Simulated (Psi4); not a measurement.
**HF/def2-SVP (core potential, sweep point 1) run of TlBr (SMILES [Br][Tl])**

What is the vertical singlet–triplet gap of TlBr at HF/def2-SVP (core potential, sweep point 1)? 

The calculation is run with Psi4 1.11.

## (1) The system as given

TlBr has 2 atoms, charge 0, and is taken as a singlet. SMILES: `[Br][Tl]`. Geometry: the measured bond length.

Bond lengths: Br1–Tl2 2.618 Å.

## (2) A single-point energy at HF/def2-SVP (core potential, sweep point 1)

brtl.inp

```
memory 1.6 GB

molecule mol {
  Br     0.00000000     0.00000000     0.00000000
  Tl     0.00000000     0.00000000     4.94766393
  units au
  symmetry c1
}

set {
  puream true
  scf_type pk
}

energy_value, wavefunction = energy('scf/def2-SVP', return_wfn=True)
print_variables()
```

Launch:

```bash
$ psi4 -n 1 brtl.inp brtl.out
```

brtl.out:

```text
[...]
    !!!  WARNING: ECP capability is in beta. Please check occupations closely.  !!!
[...]
  Running in c1 symmetry.
[...]
  Nuclear repulsion =  148.554956520662472
[...]
  Multiplicity = 1
[...]
  Nalpha       = 28
  Nbeta        = 28
[...]
    Number of basis functions: 58
[...]
   @RHF iter   1: -2743.44292609293234   -2.79855e+00   1.92184e-02 ADIIS/DIIS
[...]
   @RHF iter   8: -2743.70035418538873   -4.62351e-08   4.08178e-07 DIIS
[...]
    Orbital Energies [Eh]
    ---------------------
    Doubly Occupied:
       1A   -489.908836     2A    -65.077112     3A    -58.448474
       4A    -58.448041     5A    -58.448041     6A     -9.767738
       7A     -7.380531     8A     -7.377517     9A     -7.377517
      10A     -5.670553    11A     -3.497472    12A     -3.497472
      13A     -3.492493    14A     -3.121887    15A     -3.120725
      16A     -3.120725    17A     -3.117871    18A     -3.117871
      19A     -0.948676    20A     -0.873450    21A     -0.873450
      22A     -0.868458    23A     -0.868458    24A     -0.857376
      25A     -0.506403    26A     -0.373124    27A     -0.373124
      28A     -0.339596
[...]
  @RHF Final Energy: -2743.70035418538873
   => Energetics <=
    Nuclear Repulsion Energy =            148.5549565206624720
    One-Electron Energy =               -4182.7647830179621451
    Two-Electron Energy =                1290.5094723119111677
    Total Energy =                      -2743.7003541853882780
[...]
 Multipole Moments:
 ------------------------------------------------------------------------------------
     Multipole            Electronic (a.u.)      Nuclear  (a.u.)        Total (a.u.)
 ------------------------------------------------------------------------------------
 L = 1.  Multiply by 2.5417464519 to convert [e a0] to [Debye]
 Dipole X            :         -0.0000001            0.0000000           -0.0000001
 Dipole Y            :         -0.0000000            0.0000000           -0.0000000
 Dipole Z            :         97.9190960          -96.1467641            1.7723319
 Magnitude           :                                                    1.7723319
[...]
```

Wall time 2.3 s (1 thread of Intel Xeon Platinum 8375C at 2.90GHz (Ice Lake), shared host); peak memory 0.22 GiB.

## (3) The triplet at the same level

input.dat

```
memory 1600 mb

molecule {
  0 3
  Br     0.00000000     0.00000000     0.00000000
  Tl     0.00000000     0.00000000     4.94766393
  units au
  symmetry c1
}

set {
  basis     def2-SVP
  reference uhf
  puream    true
  scf_type  pk
  maxiter   150
}

energy("scf")
print_variables()
```

Launch:

```bash
$ psi4 input.dat output.dat -n 1
```

output.dat:

```text
[...]
    !!!  WARNING: ECP capability is in beta. Please check occupations closely.  !!!
[...]
  Running in c1 symmetry.
[...]
  Nuclear repulsion =  148.554956520662472
[...]
  Multiplicity = 3
[...]
  Nalpha       = 29
  Nbeta        = 27
[...]
    Number of basis functions: 58
[...]
   @UHF iter   1: -2743.30413618473176   -2.65976e+00   1.90012e-02 ADIIS/DIIS
[...]
   @UHF iter  11: -2743.58022204988720   -1.40676e-08   2.36349e-07 DIIS
[...]
   @S^2 Observed:                2.040452996E+00
[...]
    Orbital Energies [Eh]
    ---------------------
    Alpha Occupied:
       1A   -489.988876     2A    -65.155949     3A    -58.530966
       4A    -58.526020     5A    -58.525957     6A     -9.848510
       7A     -7.471460     8A     -7.453841     9A     -7.453617
      10A     -5.682302    11A     -3.509270    12A     -3.508424
      13A     -3.501932    14A     -3.208047    15A     -3.203859
      16A     -3.203323    17A     -3.190610    18A     -3.190603
      19A     -1.031468    20A     -0.887537    21A     -0.886488
      22A     -0.879173    23A     -0.877280    24A     -0.874849
      25A     -0.569428    26A     -0.441931    27A     -0.437598
      28A     -0.429715    29A     -0.209340
    Alpha Virtual:
[...]
  @UHF Final Energy: -2743.58022204988720
   => Energetics <=
    Nuclear Repulsion Energy =            148.5549565206624720
    One-Electron Energy =               -4179.8948801423875921
    Two-Electron Energy =                1287.7597015718381499
    Total Energy =                      -2743.5802220498871975
  UHF NO Occupations:
  HONO-2 :   27  A 1.9821697
  HONO-1 :   28  A 1.0000000
[...]
 Multipole Moments:
 ------------------------------------------------------------------------------------
     Multipole            Electronic (a.u.)      Nuclear  (a.u.)        Total (a.u.)
 ------------------------------------------------------------------------------------
 L = 1.  Multiply by 2.5417464519 to convert [e a0] to [Debye]
 Dipole X            :          0.0000023            0.0000000            0.0000023
 Dipole Y            :         -0.0000002            0.0000000           -0.0000002
 Dipole Z            :         96.7965427          -96.1467641            0.6497786
 Magnitude           :                                                    0.6497786
[...]
```

Wall time 2.4 s (1 thread of Intel Xeon Platinum 8375C at 2.90GHz (Ice Lake), shared host); peak memory 0.22 GiB.

## (4) Outcome

Level: HF/def2-SVP (core potential, sweep point 1).

| quantity | value |
| --- | --- |
| singlet: total energy | -2743.70035 Eh |
| singlet: dipole moment | 4.50 D |
| singlet: HOMO energy | -9.24 eV |
| singlet: LUMO energy | 0.59 eV |
| singlet: HOMO–LUMO gap | 9.84 eV |
| triplet: total energy | -2743.58022 Eh |
| triplet: dipole moment | 1.65 D |
| triplet: HOMO energy (highest over α and β) | -5.70 eV |
| triplet: LUMO energy (lowest over α and β) | -2.16 eV |
| triplet: ⟨S²⟩ | 2.040 |
| vertical energy of the triplet above the singlet | 3.269 eV |

In words: At this shape the triplet lies 3.27 eV (315 kJ/mol) above the singlet.
